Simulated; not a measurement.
# SrCuB5: a trial structure relaxed, part 2 of 4

Where does this trial cell of SrCuB5 go when cell and atoms are let free?

DFT PBE, scalar-relativistic, plane waves, PAW. The steps go on from the part before.

### 3 Coarse relaxation

input.yaml, as its differences from that of step 2:

```diff
@@ -26 +26,6 @@
   eigenvalues: true
+relax:
+  adjacent_minimum: "off"
+  f_tol: 0.04
+  max_steps: 70
+  cell: { stress_tol: 0.4 }
```

Command:

```
dft run input.yaml --threads 1 --pin off --max-ram 2560MiB --backend cpu --events-out ev --progress --plain --runs-dir out
```

The program printed:

```text
Warning: RAYON_NUM_THREADS=1 ignored (pool sized by the plan → 1); use --threads N
Engine: dft, x86_64-unknown-linux-gnu
Pseudopotentials: kind: paw
Pseudopotential: Sr, paw, valence charge 10, recommended cutoff 420 eV (normal), Sr.paw
Pseudopotential: Cu, paw, valence charge 19, recommended cutoff 420 eV (normal), Cu.paw
Pseudopotential: B, paw, valence charge 3, recommended cutoff 420 eV (normal), B.paw
Functional definition: PBE
  parameter kappa = 0.804
  parameter beta = 0.06672455060314922
  exchange = pbe_x(kappa = kappa, mu = beta*pi^2/3)
  correlation = pbe_c(beta = beta)
Crystal: 7 atoms, lattice volume = 69.677 Å³
Basis set: ecut = 420 eV, 1329 PW (Γ), exchange–correlation on 60×60×64 points (8 copies of the dense FFT grid, shifted against one another)
Bands: 29, of which v1, the nominal top of the filled ones, is band 22 counted from 1 (21 counted from 0)
Symmetry: 3 space group operations
Space group: P3 (ITA 143), of the structure as read, at distance tolerance 4.1e-5 Å
k-points: 30 of 144 (time reversal used)
Non-local potential: Sr, projectors of the file, l = 0: 3, l = 1: 2, l = 2: 2
Non-local potential: Cu, projectors of the file, l = 0: 3, l = 1: 2, l = 2: 3, l = 3: 1
Non-local potential: B, projectors of the file, l = 0: 2, l = 1: 2, l = 2: 1
PAW form: soft (Blöchl's): semilocal exchange-correlation on the pseudo side does not see the compensation charge
PAW one-centre angular grid: Sr, 110 points (default); XC on 64 Gauss nodes
PAW one-centre angular grid: Cu, 590 points (default); XC on 64 Gauss nodes
PAW one-centre angular grid: B, 110 points (default); XC on 64 Gauss nodes
Initial density: superposition of atomic densities (neutral atoms: chi_scale 0, normalization atom), corrected by the library's trained network
Initial wavefunctions: pseudopotential atomic-orbital guess
Functional: x = pbe(κ = 0.804, μ = 0.2195149727645171), c = pbe(β = 0.06672455060314922)
SCF iter   1: F=—  HF=-10936.469051 eV  |F-HF|=—  |Δ(HF+E_count)|=         —  Δρ=1.16e-2  dr2=1.21e-1  ethr=1.77e-3  ⟨swp⟩=7.5  Hψ=4653  notcnv=0
preconditioner: auto → Kerker (q_TF=auto, 2.527 Å⁻¹)  [metal: Δε(μ)=0.061 eV  Ē_g=9.836 eV  σ=0.100 eV  W_gap=0.33  n_scr=20 (ndim 8)  ℏωp=25.9 eV  f_vac=0.000  D(μ)=3.03/eV (n_scr^D=22)]
SCF iter   2: F=—  HF=-10936.452781 eV  |F-HF|=—  |Δ(HF+E_count)|=   1.63e-2  Δρ=5.92e-3  dr2=2.97e-2  ethr=2.74e-4  ⟨swp⟩=1.0  Hψ=1110  notcnv=0
SCF iter   3: F=—  HF=-10936.447667 eV  |F-HF|=—  |Δ(HF+E_count)|=   5.11e-3  Δρ=3.41e-3  dr2=5.50e-3  ethr=6.75e-5  ⟨swp⟩=2.3  Hψ=1228  notcnv=0
SCF iter   4: F=—  HF=-10936.446439 eV  |F-HF|=—  |Δ(HF+E_count)|=   1.23e-3  Δρ=7.53e-4  dr2=3.81e-4  ethr=1.25e-5  ⟨swp⟩=2.4  Hψ=1388  notcnv=0
SCF iter   5: F=—  HF=-10936.446424 eV  |F-HF|=—  |Δ(HF+E_count)|=   1.51e-5  Δρ=2.48e-4  dr2=4.16e-5  ethr=8.65e-7  ⟨swp⟩=2.0  Hψ=1304  notcnv=0
SCF iter   6: F=—  HF=-10936.446437 eV  |F-HF|=—  |Δ(HF+E_count)|=   1.28e-5  Δρ=7.31e-5  dr2=5.46e-6  ethr=9.46e-8  ⟨swp⟩=2.2  Hψ=1375  notcnv=0
SCF iter   7: F=—  HF=-10936.446436 eV  |F-HF|=—  |Δ(HF+E_count)|=   5.69e-7  Δρ=1.48e-5  dr2=2.75e-7  ethr=1.24e-8  ⟨swp⟩=2.1  Hψ=1010  notcnv=0
SCF iter   8: F=-10936.446436 eV  HF=-10936.446436 eV  |F-HF|=5.67e-9  |Δ(HF+E_count)|=   3.28e-8  Δρ=4.10e-6  dr2=1.05e-8  ethr=2.27e-10  ⟨swp⟩=10.6  Hψ=4312  notcnv=0
SCF 1 converged in 8 iterations: F = -10936.446436 eV  dr2 = 1.05e-8
relax step   1: F+E_penalty+E_count = -10936.44643631 eV  Δ(F+E_penalty+E_count) = +0.000e0 eV  max|allowed force component| = 8.106e0 eV/Å  Δτ_max = 0.0000 Å  P = +28.331 GPa  Ω = 69.677 Å³  (8 SCF iters, dr2 threshold 1.00e-7 eV, accepted)
Crystal: 7 atoms, lattice volume = 74.596 Å³
Basis set: ecut = 420 eV, 1463 PW (Γ), exchange–correlation on 60×60×64 points (8 copies of the dense FFT grid, shifted against one another)
Initial density: handed on by an earlier stage of this run
Initial wavefunctions: those handed on with the density
iter 1 solved again at ethr=1.75e-3 eV; its pass at ethr=3.10e-3 eV (dr2=7.72e-1 eV) is discarded
SCF iter   1: F=—  HF=-10939.484910 eV  |F-HF|=—  |Δ(HF+E_count)|=         —  Δρ=2.95e-2  dr2=7.75e-1  ethr=1.75e-3  ⟨swp⟩=1.0  Hψ=5261  notcnv=0
preconditioner: auto → Kerker (q_TF=auto, 2.499 Å⁻¹)  [metal: Δε(μ)=0.009 eV  Ē_g=9.909 eV  σ=0.100 eV  W_gap=0.05  n_scr=20 (ndim 8)  ℏωp=25.1 eV  f_vac=0.000  D(μ)=3.98/eV (n_scr^D=40)]
SCF iter   2: F=—  HF=-10939.406308 eV  |F-HF|=—  |Δ(HF+E_count)|=   7.86e-2  Δρ=2.70e-2  dr2=3.12e-1  ethr=1.75e-3  ⟨swp⟩=2.5  Hψ=1409  notcnv=0
SCF iter   3: F=—  HF=-10939.341115 eV  |F-HF|=—  |Δ(HF+E_count)|=   6.52e-2  Δρ=7.97e-3  dr2=8.28e-2  ethr=7.08e-4  ⟨swp⟩=2.0  Hψ=1597  notcnv=0  defer=42
SCF iter   4: F=—  HF=-10939.322305 eV  |F-HF|=—  |Δ(HF+E_count)|=   1.88e-2  Δρ=3.29e-3  dr2=6.92e-3  ethr=1.88e-4  ⟨swp⟩=2.3  Hψ=1199  notcnv=0  defer=42
SCF iter   5: F=—  HF=-10939.321700 eV  |F-HF|=—  |Δ(HF+E_count)|=   6.05e-4  Δρ=6.81e-4  dr2=5.50e-4  ethr=1.57e-5  ⟨swp⟩=2.2  Hψ=1186  notcnv=0  defer=42
SCF iter   6: F=—  HF=-10939.321688 eV  |F-HF|=—  |Δ(HF+E_count)|=   1.22e-5  Δρ=3.07e-4  dr2=9.76e-5  ethr=1.25e-6  ⟨swp⟩=2.0  Hψ=1243  notcnv=0  defer=45
SCF iter   7: F=—  HF=-10939.321682 eV  |F-HF|=—  |Δ(HF+E_count)|=   6.44e-6  Δρ=6.08e-5  dr2=4.52e-6  ethr=2.22e-7  ⟨swp⟩=2.7  Hψ=1261  notcnv=0  defer=46
SCF iter   8: F=-10939.321681 eV  HF=-10939.321681 eV  |F-HF|=2.34e-8  |Δ(HF+E_count)|=   2.49e-7  Δρ=1.57e-5  dr2=2.27e-7  ethr=1.59e-9  ⟨swp⟩=10.6  Hψ=4659  notcnv=0
SCF 2 converged in 8 iterations: F = -10939.321681 eV  dr2 = 2.27e-7
relax step   2: F+E_penalty+E_count = -10939.32168126 eV  Δ(F+E_penalty+E_count) = -2.875e0 eV  max|allowed force component| = 5.853e0 eV/Å  Δτ_max = 0.1203 Å  P = +15.154 GPa  Ω = 74.596 Å³  energy of the carried Pulay correction = -5.432e-3 eV  (8 SCF iters, dr2 threshold 7.00e-7 eV, accepted)
Crystal: 7 atoms, lattice volume = 77.152 Å³
Basis set: ecut = 420 eV, 1475 PW (Γ), exchange–correlation on 60×60×64 points (8 copies of the dense FFT grid, shifted against one another)
iter 1 solved again at ethr=1.89e-3 eV; its pass at ethr=3.10e-3 eV (dr2=8.30e-1 eV) is discarded
SCF iter   1: F=—  HF=-10941.999534 eV  |F-HF|=—  |Δ(HF+E_count)|=         —  Δρ=2.79e-2  dr2=8.30e-1  ethr=1.89e-3  ⟨swp⟩=1.0  Hψ=5133  notcnv=0
preconditioner: auto → Kerker (q_TF=auto, 2.485 Å⁻¹)  [metal: Δε(μ)=0.061 eV  Ē_g=10.027 eV  σ=0.100 eV  W_gap=0.33  n_scr=20 (ndim 8)  ℏωp=24.7 eV  f_vac=0.000  D(μ)=1.94/eV (n_scr^D=20)]
SCF iter   2: F=—  HF=-10941.855192 eV  |F-HF|=—  |Δ(HF+E_count)|=   1.44e-1  Δρ=1.89e-2  dr2=2.76e-1  ethr=1.89e-3  ⟨swp⟩=2.1  Hψ=1331  notcnv=0
SCF iter   3: F=—  HF=-10941.795630 eV  |F-HF|=—  |Δ(HF+E_count)|=   5.96e-2  Δρ=7.69e-3  dr2=8.42e-2  ethr=6.27e-4  ⟨swp⟩=2.0  Hψ=1560  notcnv=0  defer=50
SCF iter   4: F=—  HF=-10941.774648 eV  |F-HF|=—  |Δ(HF+E_count)|=   2.10e-2  Δρ=3.06e-3  dr2=6.74e-3  ethr=1.91e-4  ⟨swp⟩=2.0  Hψ=1334  notcnv=0  defer=50
SCF iter   5: F=—  HF=-10941.773814 eV  |F-HF|=—  |Δ(HF+E_count)|=   8.34e-4  Δρ=3.65e-4  dr2=1.82e-4  ethr=1.53e-5  ⟨swp⟩=2.2  Hψ=1273  notcnv=0  defer=50
SCF iter   6: F=—  HF=-10941.773807 eV  |F-HF|=—  |Δ(HF+E_count)|=   6.96e-6  Δρ=2.25e-4  dr2=6.35e-5  ethr=4.13e-7  ⟨swp⟩=2.6  Hψ=1485  notcnv=0  defer=52
SCF iter   7: F=—  HF=-10941.773800 eV  |F-HF|=—  |Δ(HF+E_count)|=   7.03e-6  Δρ=4.90e-5  dr2=2.98e-6  ethr=1.44e-7  ⟨swp⟩=2.5  Hψ=1192  notcnv=0  defer=52
SCF iter   8: F=-10941.773799 eV  HF=-10941.773799 eV  |F-HF|=6.05e-8  |Δ(HF+E_count)|=   1.88e-7  Δρ=1.84e-5  dr2=3.20e-7  ethr=1.59e-9  ⟨swp⟩=11.2  Hψ=4826  notcnv=0
SCF 3 converged in 8 iterations: F = -10941.773799 eV  dr2 = 3.20e-7
relax step   3: F+E_penalty+E_count = -10941.77379936 eV  Δ(F+E_penalty+E_count) = -2.452e0 eV  max|allowed force component| = 2.978e0 eV/Å  Δτ_max = 0.1948 Å  P = +8.382 GPa  Ω = 77.152 Å³  energy of the carried Pulay correction = -8.111e-3 eV  (8 SCF iters, dr2 threshold 7.00e-7 eV, accepted)
[... from here on, the SCF cycles and remarks between the steps are left out ...]
relax step   4: F+E_penalty+E_count = -10943.12415625 eV  Δ(F+E_penalty+E_count) = -1.350e0 eV  max|allowed force component| = 1.458e0 eV/Å  Δτ_max = 0.1986 Å  P = +8.248 GPa  Ω = 79.403 Å³  energy of the carried Pulay correction = -1.039e-2 eV  (9 SCF iters, dr2 threshold 7.00e-7 eV, accepted)
relax step   5: F+E_penalty+E_count = -10943.98452128 eV  Δ(F+E_penalty+E_count) = -8.604e-1 eV  max|allowed force component| = 9.437e-1 eV/Å  Δτ_max = 0.1179 Å  P = +3.858 GPa  Ω = 82.545 Å³  energy of the carried Pulay correction = -1.347e-2 eV  (7 SCF iters, dr2 threshold 7.00e-7 eV, accepted)
relax step   6: F+E_penalty+E_count = -10944.55280424 eV  Δ(F+E_penalty+E_count) = -5.683e-1 eV  max|allowed force component| = 9.648e-1 eV/Å  Δτ_max = 0.1333 Å  P = +3.691 GPa  Ω = 84.883 Å³  energy of the carried Pulay correction = -1.568e-2 eV  (7 SCF iters, dr2 threshold 7.00e-7 eV, accepted)
relax step   7: F+E_penalty+E_count = -10944.79055240 eV  Δ(F+E_penalty+E_count) = -2.377e-1 eV  max|allowed force component| = 8.257e-1 eV/Å  Δτ_max = 0.1276 Å  P = +2.275 GPa  Ω = 90.199 Å³  energy of the carried Pulay correction = -2.046e-2 eV  (8 SCF iters, dr2 threshold 7.00e-7 eV, accepted)
relax step   8: F+E_penalty+E_count = -10945.07571635 eV  Δ(F+E_penalty+E_count) = -2.852e-1 eV  max|allowed force component| = 1.943e0 eV/Å  Δτ_max = 0.1702 Å  P = -3.337 GPa  Ω = 99.359 Å³  energy of the carried Pulay correction = -2.802e-2 eV  (8 SCF iters, dr2 threshold 7.00e-7 eV, accepted)
relax step   9: F+E_penalty+E_count = -10945.70614636 eV  Δ(F+E_penalty+E_count) = -6.304e-1 eV  max|allowed force component| = 1.389e0 eV/Å  Δτ_max = 0.1672 Å  P = -2.296 GPa  Ω = 99.928 Å³  energy of the carried Pulay correction = -2.846e-2 eV  (9 SCF iters, dr2 threshold 7.00e-7 eV, accepted)
relax step  10: F+E_penalty+E_count = -10945.91186193 eV  Δ(F+E_penalty+E_count) = -2.057e-1 eV  max|allowed force component| = 1.357e0 eV/Å  Δτ_max = 0.1951 Å  P = -3.783 GPa  Ω = 100.880 Å³  energy of the carried Pulay correction = -2.919e-2 eV  (8 SCF iters, dr2 threshold 7.00e-7 eV, accepted)
relax step  11: F+E_penalty+E_count = -10946.02821068 eV  Δ(F+E_penalty+E_count) = -1.163e-1 eV  max|allowed force component| = 2.148e-1 eV/Å  Δτ_max = 0.1746 Å  P = +1.465 GPa  Ω = 97.283 Å³  energy of the carried Pulay correction = -2.638e-2 eV  (8 SCF iters, dr2 threshold 7.00e-7 eV, accepted)
relax step  12: F+E_penalty+E_count = -10946.04523385 eV  Δ(F+E_penalty+E_count) = -1.702e-2 eV  max|allowed force component| = 1.768e-1 eV/Å  Δτ_max = 0.0288 Å  P = +1.136 GPa  Ω = 97.552 Å³  energy of the carried Pulay correction = -2.659e-2 eV  (7 SCF iters, dr2 threshold 7.00e-7 eV, accepted)
relax step  13: F+E_penalty+E_count = -10946.06681840 eV  Δ(F+E_penalty+E_count) = -2.158e-2 eV  max|allowed force component| = 4.070e-1 eV/Å  Δτ_max = 0.1176 Å  P = -0.870 GPa  Ω = 98.990 Å³  energy of the carried Pulay correction = -2.773e-2 eV  (7 SCF iters, dr2 threshold 7.00e-7 eV, accepted)
relax step  14: F+E_penalty+E_count = -10946.10427327 eV  Δ(F+E_penalty+E_count) = -3.745e-2 eV  max|allowed force component| = 4.737e-1 eV/Å  Δτ_max = 0.1719 Å  P = -1.341 GPa  Ω = 99.209 Å³  energy of the carried Pulay correction = -2.790e-2 eV  (8 SCF iters, dr2 threshold 7.00e-7 eV, accepted)
relax step  15: F+E_penalty+E_count = -10946.15075336 eV  Δ(F+E_penalty+E_count) = -4.648e-2 eV  max|allowed force component| = 3.227e-1 eV/Å  Δτ_max = 0.1950 Å  P = -0.885 GPa  Ω = 98.494 Å³  energy of the carried Pulay correction = -2.734e-2 eV  (8 SCF iters, dr2 threshold 7.00e-7 eV, accepted)
relax step  16: F+E_penalty+E_count = -10946.15599663 eV  Δ(F+E_penalty+E_count) = -5.243e-3 eV  max|allowed force component| = 1.823e-1 eV/Å  Δτ_max = 0.0101 Å  P = -0.066 GPa  Ω = 97.614 Å³  energy of the carried Pulay correction = -2.664e-2 eV  (6 SCF iters, dr2 threshold 7.00e-7 eV, accepted)
relax step  17: F+E_penalty+E_count = -10945.95305166 eV  Δ(F+E_penalty+E_count) = +2.029e-1 eV  max|allowed force component| = 1.285e0 eV/Å  Δτ_max = 0.1047 Å  P = +4.106 GPa  Ω = 96.008 Å³  energy of the carried Pulay correction = -2.535e-2 eV  (7 SCF iters, dr2 threshold 7.00e-7 eV, rejected (line search))
relax step  18: F+E_penalty+E_count = -10946.16626731 eV  Δ(F+E_penalty+E_count) = -1.027e-2 eV  max|allowed force component| = 2.440e-2 eV/Å  Δτ_max = 0.0204 Å  P = -0.125 GPa  Ω = 98.166 Å³  energy of the carried Pulay correction = -2.708e-2 eV  (9 SCF iters, accepted)
relax step  19: F+E_penalty+E_count = -10946.33224368 eV  Δ(F+E_penalty+E_count) = -1.660e-1 eV  max|allowed force component| = 4.120e-2 eV/Å  Δτ_max = 0.0000 Å  P = +1.892 GPa  Ω = 98.166 Å³  stress off target by 3.33e0 GPa  SCF on the basis re-selected at this cell (its energy is not comparable with the rows above)  (9 SCF iters)
relax step  20: F+E_penalty+E_count = -10946.36030616 eV  Δ(F+E_penalty+E_count) = -2.806e-2 eV  max|allowed force component| = 5.418e-2 eV/Å  Δτ_max = 0.0160 Å  P = +0.423 GPa  Ω = 100.635 Å³  energy of the carried Pulay correction = -2.427e-3 eV  (7 SCF iters, dr2 threshold 7.00e-7 eV, accepted)
relax step  21: F+E_penalty+E_count = -10946.35739813 eV  Δ(F+E_penalty+E_count) = +2.908e-3 eV  max|allowed force component| = 2.759e-1 eV/Å  Δτ_max = 0.0311 Å  P = +0.054 GPa  Ω = 102.332 Å³  energy of the carried Pulay correction = -4.312e-3 eV  (7 SCF iters, dr2 threshold 7.00e-7 eV, rejected (line search))
relax step  22: F+E_penalty+E_count = -10946.36462461 eV  Δ(F+E_penalty+E_count) = -4.318e-3 eV  max|allowed force component| = 1.631e-2 eV/Å  Δτ_max = 0.0083 Å  P = +0.169 GPa  Ω = 101.400 Å³  energy of the carried Pulay correction = -3.249e-3 eV  (8 SCF iters, accepted)
relax step  23: F+E_penalty+E_count = -10946.36553361 eV  Δ(F+E_penalty+E_count) = -9.090e-4 eV  max|allowed force component| = 9.383e-3 eV/Å  Δτ_max = 0.0098 Å  P = -0.025 GPa  Ω = 102.149 Å³  energy of the carried Pulay correction = -4.086e-3 eV  (7 SCF iters, dr2 threshold 7.00e-7 eV, accepted)
iter 1 solved again at ethr=7.02e-6 eV; its pass at ethr=3.10e-3 eV (dr2=3.09e-3 eV) is discarded
SCF iter   1: F=—  HF=-10946.367011 eV  |F-HF|=—  |Δ(HF+E_count)|=         —  Δρ=4.00e-4  dr2=8.40e-6  ethr=7.02e-6  ⟨swp⟩=2.8  Hψ=6661  notcnv=0
eigensolver tolerance schedule: the retry pair's looser diagonalisation over-reported the residual by 366.86 of it (diagonalisation noise at 4.97 of the residual, at the tolerance the schedule requests for it); recorded, not acted on — ethr = c·dr2/N_el stays at c = 1.0e-1
preconditioner: auto → LDOS  [insulator: Δε(μ)=0.137 eV  Ē_g=9.910 eV  σ=0.100 eV  W_gap=0.55  n_scr=22 (ndim 8)  ℏωp=21.4 eV  f_vac=0.023  D(μ)=0.89/eV (n_scr^D=2)  ε∞_Penn≈5.7  β→1.0]
SCF iter   2: F=—  HF=-10946.370127 eV  |F-HF|=—  |Δ(HF+E_count)|=   3.12e-3  Δρ=5.64e-5  dr2=1.14e-5  ethr=1.91e-8  ⟨swp⟩=3.1  Hψ=1826  notcnv=0
SCF iter   3: F=—  HF=-10946.370126 eV  |F-HF|=—  |Δ(HF+E_count)|=   1.23e-6  Δρ=1.55e-5  dr2=6.00e-7  ethr=1.91e-8  ⟨swp⟩=2.0  Hψ=1234  notcnv=0
SCF iter   4: F=—  HF=-10946.370123 eV  |F-HF|=—  |Δ(HF+E_count)|=   2.89e-6  Δρ=1.75e-5  dr2=4.33e-7  ethr=1.36e-9  ⟨swp⟩=2.0  Hψ=1379  notcnv=0
SCF iter   5: F=—  HF=-10946.370123 eV  |F-HF|=—  |Δ(HF+E_count)|=   3.63e-8  Δρ=1.15e-5  dr2=1.78e-7  ethr=9.85e-10  ⟨swp⟩=2.0  Hψ=1103  notcnv=0
SCF iter   6: F=—  HF=-10946.370123 eV  |F-HF|=—  |Δ(HF+E_count)|=   2.56e-8  Δρ=1.51e-6  dr2=6.71e-9  ethr=4.05e-10  ⟨swp⟩=2.3  Hψ=1222  notcnv=0
SCF iter   7: F=-10946.370123 eV  HF=-10946.370123 eV  |F-HF|=4.40e-10  |Δ(HF+E_count)|=  3.80e-10  Δρ=7.29e-7  dr2=6.82e-10  ethr=1.02e-11  ⟨swp⟩=6.4  Hψ=3872  notcnv=0
SCF 24 converged in 7 iterations: F = -10946.370123 eV  dr2 = 6.82e-10
relax step  24: F+E_penalty+E_count = -10946.37012330 eV  Δ(F+E_penalty+E_count) = -4.590e-3 eV  max|allowed force component| = 9.321e-3 eV/Å  Δτ_max = 0.0000 Å  P = -0.028 GPa  Ω = 102.149 Å³  stress off target by 6.50e-2 GPa  SCF on the basis re-selected at this cell (its energy is not comparable with the rows above)  (7 SCF iters)
basis re-selected at this cell: Δ(F+E_penalty+E_count) = -4.590e-3 eV, ΔP = -0.002 GPa vs the last step (what re-selecting the basis moved, of the pressure what is left beyond the Pulay correction that the steps carried, after the strain that the cell walked since its last selection, with what the two solves' SCF thresholds leave and, on support functions, any second-order correction that the steps lacked; it is no measure of the basis error at this ecutwfc). This SCF's stress stands 6.50e-2 GPa from its target on what of the cell is left free (relax.cell.stress_tol is 4.00e-1 GPa) and its largest allowed force component is 9.32e-3 eV/Å (relax.f_tol is 4.00e-2 eV/Å): within both
SCF converged after 7 iterations
Free energy (F): -10946.370123 eV
Harris-Foulkes:  -10946.370123 eV  (|F-HF|=4.40e-10)
Internal energy: -10946.365676 eV  (E = F + TS)
E sigma→0 (E₀):  -10946.367899 eV
Entropy (-TS):   -0.004448 eV (-0.635 meV/atom)
Fermi energy:    7.210183 eV
--- Per-component energies (eV) ---
  E_band       = -621.550287
  E_kinetic    = 782.822287
  E_local      = -7361.291497  (includes V_loc(G=0)·N_el)
  E_nonlocal   = 657.823348
  E_hartree    = 3138.282142
  E_xc         = -419.636208
  E_vxc        = -462.918756  (∫ρ·V_xc dr)
  E_paw        = -4755.337596  (= ΣΔE_a)
  E_vpaw       = -514.548411  (= ΣTr[D̂ρ^β])
  E_aug_tail   = 0.000303  (compensation charges beyond the density's cutoff)
  E_ewald      = -2989.028454
  E_smearing   = -0.004448  (= −TS)
  E_closure    = 0.000000  (closes the sum)
  Σ components = -10946.370123   (vs F -10946.370123, Δ=0.00e0)
--- Forces (eV/Å), atoms counted from 1 ---
  atom   1  Sr    -0.00000000     0.00000000    -0.00932186
  atom   2  Cu    -0.00000000     0.00000000     0.00062289
  atom   3  B     -0.00052704     0.00284593    -0.00240078
  atom   4  B     -0.00220113    -0.00187939    -0.00240078
  atom   5  B      0.00272816    -0.00096654    -0.00240078
  atom   6  B     -0.00000000     0.00000000     0.00784025
  atom   7  B      0.00000000    -0.00000000     0.00805523
  max |Σ_I F_I| component: 5.83e-6 eV/Å
--- Stress (GPa, compression-positive) ---
       -0.065005       0.000000       0.000000
       -0.000000      -0.065005      -0.000000
        0.000000      -0.000000       0.046531
  P = ⅓ Tr σ = -0.0278 GPa (-0.278 kbar)
--- Band table (eV; the first three rows and the last of 30) ---
  k-point 0: bands = ["-105.4021", "-62.8493", "-62.8493", "-62.6686", "-27.8020", "-9.8979", "-9.8024", "-9.8024", "-5.9853", "-1.4317", "1.5018", "1.5018", "1.7476", "3.0281", "3.0281", "4.3652", "4.7248", "4.7248", "4.9989", "5.1588", "5.1588", "7.7420", "7.7420", "8.6496", "9.8081", "10.7505", "10.7505", "11.3743", "12.5718"]
  k-point 1: bands = ["-105.4021", "-62.8493", "-62.8493", "-62.6686", "-27.8020", "-9.9201", "-9.8018", "-9.8018", "-5.9237", "-1.3829", "1.4575", "1.4826", "1.4826", "3.0282", "3.0282", "4.5266", "4.7308", "4.7309", "5.1605", "5.1605", "5.3064", "7.6878", "7.6878", "8.3258", "9.3157", "10.9365", "10.9440", "10.9441", "12.8757"]
  k-point 2: bands = ["-105.4022", "-62.8493", "-62.8493", "-62.6686", "-27.8019", "-9.9419", "-9.8011", "-9.8011", "-5.8618", "-1.3299", "1.2092", "1.4632", "1.4632", "3.0291", "3.0291", "4.5951", "4.7374", "4.7374", "5.1619", "5.1619", "5.6713", "7.6212", "7.6212", "8.1561", "8.8306", "10.6713", "11.3930", "11.3930", "12.6572"]
  k-point 29: bands = ["-105.4021", "-62.8493", "-62.8493", "-62.6686", "-27.7969", "-9.8846", "-9.8844", "-9.8674", "-5.3452", "-2.3126", "-0.6176", "1.8621", "2.8278", "2.9099", "4.0540", "4.3465", "4.4344", "4.6348", "5.3896", "5.7827", "6.2602", "6.5338", "6.9124", "9.4321", "9.6749", "11.1285", "11.4284", "12.7899", "12.9861"]
--- Relaxed structure (22 steps of the walk, 20 accepted, 2 SCFs on fresh bases) ---
  F+E_penalty+E_count = -10946.37012330 eV   max|allowed force component| = 9.321e-3 eV/Å   (the final SCF, on the basis selected at the relaxed cell)
  cell:  # Å, volume = 102.1489 Å³
    - [4.539627386776133, -3.150641749353923e-9, 6.883315400909542e-26]
    - [-2.269813690659531, 3.931432642239018, -8.589145289625427e-17]
    - [-8.938913528576634e-32, -1.108877314705137e-16, 5.72351191651581]
  atoms:
    - { symbol: Sr, position: [0.6666666666666666, 0.33333333333333326, 0.6960492864682192] }
    - { symbol: Cu, position: [3.590771235159509e-17, 1.4052068083172548e-17, 0.1609541331785319] }
    - { symbol: B, position: [0.46005700427343676, 0.9200402582755569, 0.2306917071375092] }
    - { symbol: B, position: [0.07995974172444287, 0.5400167459978797, 0.2306917071375092] }
    - { symbol: B, position: [0.4599832540021202, 0.539942995726563, 0.23069170713750917] }
    - { symbol: B, position: [0.33333333333333337, 0.6666666666666666, 0.480261833543297] }
    - { symbol: B, position: [0.6666666666666666, 0.33333333333333326, 0.1975733053974246] }
```

Wall time 3.3 min (1 thread of Intel Xeon at 2.70GHz, shared host); peak memory 0.42 GiB.

Step by step:

```csv
step,E - E(step 1) (eV/cell),largest force component (eV/Å),pressure (GPa),volume (Å³)
1,0.0000,8.1063,28.33,69.68
2,-2.8752,5.8530,15.15,74.60
3,-5.3274,2.9785,8.38,77.15
4,-6.6777,1.4579,8.25,79.40
5,-7.5381,0.9437,3.86,82.54
6,-8.1064,0.9648,3.69,84.88
7,-8.3441,0.8257,2.27,90.20
8,-8.6293,1.9428,-3.34,99.36
9,-9.2597,1.3892,-2.30,99.93
10,-9.4654,1.3566,-3.78,100.88
11,-9.5818,0.2148,1.46,97.28
12,-9.5988,0.1768,1.14,97.55
13,-9.6204,0.4070,-0.87,98.99
14,-9.6578,0.4737,-1.34,99.21
15,-9.7043,0.3227,-0.88,98.49
16,-9.7096,0.1823,-0.07,97.61
17,-9.5066,1.2846,4.11,96.01
18,-9.7198,0.0244,-0.12,98.17
19,-9.8858,0.0412,1.89,98.17
20,-9.9139,0.0542,0.42,100.64
21,-9.9110,0.2759,0.05,102.33
22,-9.9182,0.0163,0.17,101.40
23,-9.9191,0.0094,-0.03,102.15
24,-9.9237,0.0093,-0.03,102.15
```

Step 1 is the start. Steps 19, 24 each repeat the geometry before them on a plane-wave basis chosen anew, so the energy can jump there without any move. Steps 17, 21 were tried and not accepted.

|  | before | after | change |
| --- | --- | --- | --- |
| a (Å) | 4.159 | 4.540 | +9.1 % |
| b (Å) | 4.159 | 4.540 | +9.1 % |
| c (Å) | 4.650 | 5.724 | +23.1 % |
| volume (Å³/atom) | 9.95 | 14.59 | +46.6 % |
| shortest distance (Å) | 1.712 | 1.636 | -4.5 % |
| space group (0.01 Å) | P3 | P3m1 | changed |

(Continued in part 3 of 4.)
